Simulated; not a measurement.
# SrAl: what a guessed cell relaxes into

The task: take a trial cell of SrAl to zero force and stress.

Program: an electronic-structure code. Level of theory: DFT PBE, scalar-relativistic, plane waves, PAW. These are calculated values, not measurements.

## (1) The system as given

Symmetry: P6mm, No. 183, hexagonal system. The conventional cell has a = 3.351 Å, b = 3.351 Å, c = 17.000 Å, α = 90.00°, β = 90.00°, γ = 120.00°. Around Sr (site symmetry 6mm) lie 1 Al at 2.60 Å. Around Al (site symmetry 6mm) lie 1 Sr at 2.60 Å.

Structure file:

```cif
data_structure
_symmetry_space_group_name_H-M 'P 1'
_symmetry_Int_Tables_number 1
_cell_length_a 3.3507
_cell_length_b 3.3507
_cell_length_c 17.0000
_cell_angle_alpha 90.000
_cell_angle_beta 90.000
_cell_angle_gamma 120.000
_cell_volume 165.29
loop_
_atom_site_label
_atom_site_type_symbol
_atom_site_fract_x
_atom_site_fract_y
_atom_site_fract_z
_atom_site_occupancy
Sr1 Sr 0.00000 0.00000 0.42361 1
Al1 Al 0.00000 0.00000 0.57639 1
```

A structure generator made this guess: random sheet by layer group and Wyckoff sites. The dimensions are guesses.

Only a and b are periodic; c spans vacuum, so the box's volume, pressure and space group aren't properties of the sheet.

## (2) Probe: one point on a coarse mesh

Contents of input.yaml:

```yaml
crystal:
  lattice:
    - [3.350681, 0.0, 0.0]
    - [-1.675341, 2.901775, 0.0]
    - [0.0, 0.0, 17.0]
  atoms:
    - { symbol: Sr, position: [0.0, 0.0, 0.42360673] }
    - { symbol: Al, position: [0.0, 0.0, 0.57639327] }
  periodic: [true, true, false]
basis:
  ecutwfc: 420
kpoints:
  mp_grid: { grid: [6, 6, 1] }
hamiltonian:
  xc: pbe
scf:
  occupations: { method: gaussian, width: 0.1 }
  lower_state_search: "off"
output:
  forces: true
  stress: true
  eigenvalues: true
```

Launch:

```
dft run input.yaml --threads 1 --pin off --max-ram 2048MiB --backend cpu --events-out ev --progress --plain --runs-dir out
```

What it wrote, cut to the lines that bear on the results:

```text
Warning: crystal.periodic: the lattice vector that does not repeat stood 0.000° off the slab's normal, 17.000 Å along it as the deck builds it. The run solves the slab on a vector along the normal, 28.995 Å long, with every atom where it was (on the deck's vector they left 14.40 Å outside [...]
Warning: RAYON_NUM_THREADS=1 ignored (pool sized by the plan → 1); use --threads N
[...]
Pseudopotentials: kind: paw
Pseudopotential: Sr, paw, valence charge 10, recommended cutoff 420 eV (normal), Sr.paw
Pseudopotential: Al, paw, valence charge 3, recommended cutoff 420 eV (normal), Al.paw
Functional definition: PBE
[...]
Crystal: 2 atoms, lattice volume = 281.914 Å³
Basis set: ecut = 420 eV, 5581 PW (Γ), exchange–correlation on 48×48×400 points (8 copies of the dense FFT grid, shifted against one another)
[...]
SCF iter  10: F=-4078.817081 eV  HF=-4078.817081 eV  |F-HF|=1.77e-8  |Δ(HF+E_count)|=   3.16e-8  Δρ=1.73e-6  dr2=2.97e-8  ethr=7.69e-10  ⟨swp⟩=15.6  Hψ=682  notcnv=0
[...]
SCF converged after 10 iterations
Free energy (F): -4078.817081 eV
[...]
E sigma→0 (E₀):  -4078.812189 eV
Entropy (-TS):   -0.009784 eV (-4.892 meV/atom)
Fermi energy:    -3.716532 eV
[...]
--- Forces (eV/Å), atoms counted from 1 ---
  atom   1  Sr     0.00000000     0.00000000    -2.51728534
  atom   2  Al    -0.00000000    -0.00000000     2.51726057
[...]
--- 2D stress c σ (N/m, compression-positive) ---
        2.144718       0.000000       0.000000
        0.000000       2.144718       0.000000
        0.000000       0.000000       0.000000
  P = ½ c Tr σ = 2.1447 N/m
--- Band table (eV; the first three rows and the last of 7) ---
  k-point 0: bands = ["-39.8839", "-22.1300", "-21.2735", "-21.2735", "-10.2870", "-6.4277", "-4.1437", "-3.4692", "-0.7641", "-0.6227", "-0.6227"]
[...]
  ° read free of the cell's end (the report's vacuum.weakly_bound_levels)
```

Run time: 4 s. Hardware: 1 thread of Arm Neoverse V1, shared host; peak memory 0.36 GiB.

From the probe: largest force 2.52 eV/Å, gap on this mesh none (metal). A guess like this is first relaxed loosely on the coarse mesh.

(Continued in part 2 of 3.)
